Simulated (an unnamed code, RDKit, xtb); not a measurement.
# Isomers of CH9ClO2Si3, a sample narrowed down, part 2 of 2

A sample of isomers of CH9ClO2Si3 is drawn. Aim: find which of them has the lowest free energy at 298.15 K, then its properties. The sample is small against all isomers, and the most stable one of this formula need not be in it.

xtb, the unnamed code and PySCF; isolated molecules. The steps go on from the part before.

## 10. c386d at MP2/def2-TZVPP

Input file input.yaml:

```yaml
crystal:
  periodic: [false, false, false]
  atoms:
    - symbol: C
      position_ang: [1.325162, -2.393170, 1.397515]
    - symbol: Cl
      position_ang: [2.784308, -1.900298, -2.246705]
    - symbol: O
      position_ang: [1.955648, 0.340328, 0.677531]
    - symbol: O
      position_ang: [0.208471, -1.019468, -0.876417]
    - symbol: Si
      position_ang: [0.733366, -0.772599, 0.695454]
    - symbol: Si
      position_ang: [3.523955, 0.742067, 0.301497]
    - symbol: Si
      position_ang: [0.831623, -1.164004, -2.389763]
    - symbol: H
      position_ang: [2.141456, -2.794221, 0.775828]
    - symbol: H
      position_ang: [1.698664, -2.269355, 2.426672]
    - symbol: H
      position_ang: [0.509542, -3.133913, 1.413052]
    - symbol: H
      position_ang: [-0.409457, -0.190230, 1.434795]
    - symbol: H
      position_ang: [4.429899, -0.423086, 0.509217]
    - symbol: H
      position_ang: [3.941653, 1.855142, 1.197292]
    - symbol: H
      position_ang: [3.607380, 1.193006, -1.114844]
    - symbol: H
      position_ang: [0.034794, -2.142048, -3.164957]
    - symbol: H
      position_ang: [0.912052, 0.150731, -3.069120]
basis:
  gaussian:
    orbitals: def2-TZVPP
correlation:
  method: mp2
  frozen_orbitals: {Si: 5, O: 1, H: 0, C: 1, Cl: 5}
```

On the command line:

```
$ dft run input.yaml --threads 4 --pin off --max-ram 7830MiB --events-out events.jsonl --progress --plain --runs-dir runs
```

What it wrote:

```text
Warning: RAYON_NUM_THREADS=4 ignored (pool sized by the plan → 4); use --threads N
Functional definition: HF
  name "HF"
  exchange = exact_x
  correlation = 0
2243 factors; integrals over basis functions are off by at most 1.2e-3 eV
mean field evaluation 1: about -41342.0438 eV, gradient 5.4e1 eV
mean field evaluation 2: about -41342.4917 eV, gradient 5.5e1 eV
mean field evaluation 4: about -41348.6791 eV, gradient 5.2e0 eV
mean field evaluation 8: about -41348.7864 eV, gradient 2.6e-1 eV
mean field -41348.78668906 eV, -1519.5398836086 hartree, gradient 3.9e-6 eV, S^2 0.000000; 0 other end points of the search recorded, 0 dependent functions left out
23 core orbitals not correlated: weight in the atoms' cores, before any rotation towards them, 1.000 or more for the frozen orbitals, at most 0.000 for the correlated occupied ones
reference -41348.78668906 eV, -1519.5398836086 hartree; 22, 22 occupied and 342, 342 virtual orbitals, 2243 factors
second order -32.65177359 eV of doubles, -0.00000000 eV of singles
Total energy: -41381.43846265 eV, -1520.7398141560 hartree
```

Run time: 12 s. Hardware: 4 threads of Arm Neoverse V2, shared host; peak memory 1.5 GiB.

## 11. c274c at CCSD(T)/def2-SVP

Input file input.yaml:

```yaml
crystal:
  periodic: [false, false, false]
  atoms:
    - {symbol: C, position_ang: [1.278786, 0.865330, -0.325099]}
    - {symbol: Cl, position_ang: [2.041894, 0.866197, 1.323900]}
    - {symbol: O, position_ang: [0.833103, -2.346117, 2.628461]}
    - {symbol: O, position_ang: [-0.426152, -1.341245, 0.439933]}
    - {symbol: Si, position_ang: [2.429559, -2.253860, 3.080282]}
    - {symbol: Si, position_ang: [-0.552246, -1.652787, 2.066717]}
    - {symbol: Si, position_ang: [0.643069, -0.870795, -0.732738]}
    - {symbol: H, position_ang: [3.306898, -2.257866, 1.878073]}
    - {symbol: H, position_ang: [2.735278, -3.450720, 3.911888]}
    - {symbol: H, position_ang: [2.682091, -1.024357, 3.883422]}
    - {symbol: H, position_ang: [-1.657469, -2.623598, 2.241888]}
    - {symbol: H, position_ang: [-0.824821, -0.383625, 2.788836]}
    - {symbol: H, position_ang: [-0.069059, -0.815577, -2.038354]}
    - {symbol: H, position_ang: [1.800874, -1.801735, -0.806010]}
    - {symbol: H, position_ang: [2.039199, 1.212265, -1.040511]}
    - {symbol: H, position_ang: [0.463347, 1.602772, -0.301871]}
basis:
  gaussian: {orbitals: def2-SVP}
correlation: {method: ccsd_t, frozen_orbitals: {Si: 5, O: 1, H: 0, C: 1, Cl: 5}}
```

On the command line:

```
$ dft run input.yaml --threads 4 --pin off --max-ram 7830MiB --events-out events.jsonl --progress --plain --runs-dir runs
```

What it wrote, shortened:

```text
Warning: RAYON_NUM_THREADS=4 ignored (pool sized by the plan → 4); use --threads N
[... 2 set-up lines as earlier in the session ...]
[...]
1522 factors; integrals over basis functions are off by at most 1.3e-3 eV
[...]
mean field -41327.23866113 eV, -1518.7480081879 hartree, gradient 1.5e-6 eV, S^2 0.000000; 0 other end points of the search recorded, 0 dependent functions left out
23 core orbitals not correlated: weight in the atoms' cores, before any rotation towards them, 1.000 or more for the frozen orbitals, at most 0.000 for the correlated occupied ones
reference -41327.23866113 eV, -1518.7480081879 hartree; 22, 22 occupied and 114, 114 virtual orbitals, 1522 factors
second order -25.30701172 eV of doubles, -0.00000000 eV of singles
cycle   1  -26.59683429 eV  change    -1.3e0 eV  update   1.2e-1
[...]
cycle   8  -27.51890551 eV  change    3.7e-5 eV  update   3.9e-5
perturbative correction -0.66003118 eV, -0.0242556985 hartree
Total energy: -41355.41759781 eV, -1519.7835650109 hartree
```

Run time: 37 s. Hardware: 4 threads of Arm Neoverse V2, shared host; peak memory 1.4 GiB.

## 12. Putting it together

Energies in kcal/mol from c386d; G adds the thermal terms to the CCSD(T)/def2-SVP + MP2/def2-TZVPP - MP2/def2-SVP energy. The columns left of the relaxed level are at the tight-binding geometries.

| label | SMILES | spin | GFN2-xTB | HF/STO-3G | r2SCAN-D4/def2-SVP | B3LYP-D3(BJ)/def2-SVP | HF/def2-SVP | MP2/def2-SVP | CCSD(T)/def2-SVP + MP2/def2-TZVPP - MP2/def2-SVP | G | share at equilibrium | T1 |
| --- | --- | --- | --- | --- | --- | --- | --- | --- | --- | --- | --- | --- |
| c386d | C[Si@@H](O[SiH3])O[SiH2]Cl | singlet | 0.0 | 0.0 | 0.0 | 0.0 | 0.0 | 0.0 | 0.0 | 0.0 | 100.0 % | 0.011 |
| c274c | [SiH3]O[SiH2]O[SiH2]CCl | singlet | 31.5 | 45.5 | 44.3 | 43.1 | 45.5 | 45.5 | 44.2 | 42.9 | < 0.1 % | 0.011 |

Lowest found: c386d, `C[Si@@H](O[SiH3])O[SiH2]Cl`, a singlet. Bond lengths: C1–Si5 1.863 Å, O3–Si5 1.653 Å, O4–Si5 1.675 Å, O3–Si6 1.662 Å, Cl2–Si7 2.092 Å, O4–Si7 1.643 Å, C1–H8 1.102 Å, C1–H9 1.102 Å, C1–H10 1.102 Å, Si5–H11 1.480 Å, Si6–H12 1.490 Å, Si6–H13 1.489 Å, Si6–H14 1.489 Å, Si7–H15 1.481 Å, Si7–H16 1.482 Å. Some angles: C1–Si5–O3 110.8°, C1–Si5–O4 109.0°, O3–Si5–O4 108.7°, Si5–O3–Si6 149.6°, Si5–O4–Si7 139.3°, Cl2–Si7–O4 108.8°, C1–Si5–H11 113.5°, O3–Si5–H11 108.1°, O4–Si5–H11 106.5°, Si5–C1–H8 109.8°.

```xyz
16

C     1.3252   -2.3932    1.3975
Cl    2.7843   -1.9003   -2.2467
O     1.9556    0.3403    0.6775
O     0.2085   -1.0195   -0.8764
Si    0.7334   -0.7726    0.6955
Si    3.5240    0.7421    0.3015
Si    0.8316   -1.1640   -2.3898
H     2.1415   -2.7942    0.7758
H     1.6987   -2.2694    2.4267
H     0.5095   -3.1339    1.4131
H    -0.4095   -0.1902    1.4348
H     4.4299   -0.4231    0.5092
H     3.9417    1.8551    1.1973
H     3.6074    1.1930   -1.1148
H     0.0348   -2.1420   -3.1650
H     0.9121    0.1507   -3.0691
```

## 13. Results

The summary covers parts 1 to 2.

```
                                 quantity                                                                    value
                   lowest structure found                                      C[Si@@H](O[SiH3])O[SiH2]Cl, singlet
                            next finalist              [SiH3]O[SiH2]O[SiH2]CCl, singlet, 42.9 kcal/mol higher in G
share at equilibrium, among the finalists                                                                  100.0 %
                                   funnel  56 starts, 55 minima at GFN2-xTB, 6 screening runs, 3 relaxed, 2 ranked
```

What this shows: `C[Si@@H](O[SiH3])O[SiH2]Cl` comes out lowest. The margin of 42.9 kcal/mol over the next finalist is beyond the usual error of the last level; it says nothing of structures that weren't ranked. GFN2-xTB, HF/STO-3G, r2SCAN-D4/def2-SVP, B3LYP-D3(BJ)/def2-SVP, HF/def2-SVP and MP2/def2-SVP already put its bonding pattern lowest among the structures in one piece. One minimum inside the window was never screened. The search is not exhaustive (a finite list of starts, one conformer a finalist), so a lower isomer can't be ruled out. Patterns outside the rules of the enumeration were met only by chance. The lowest isomer need not be the one that is made and kept in a bottle, which depends on barriers.
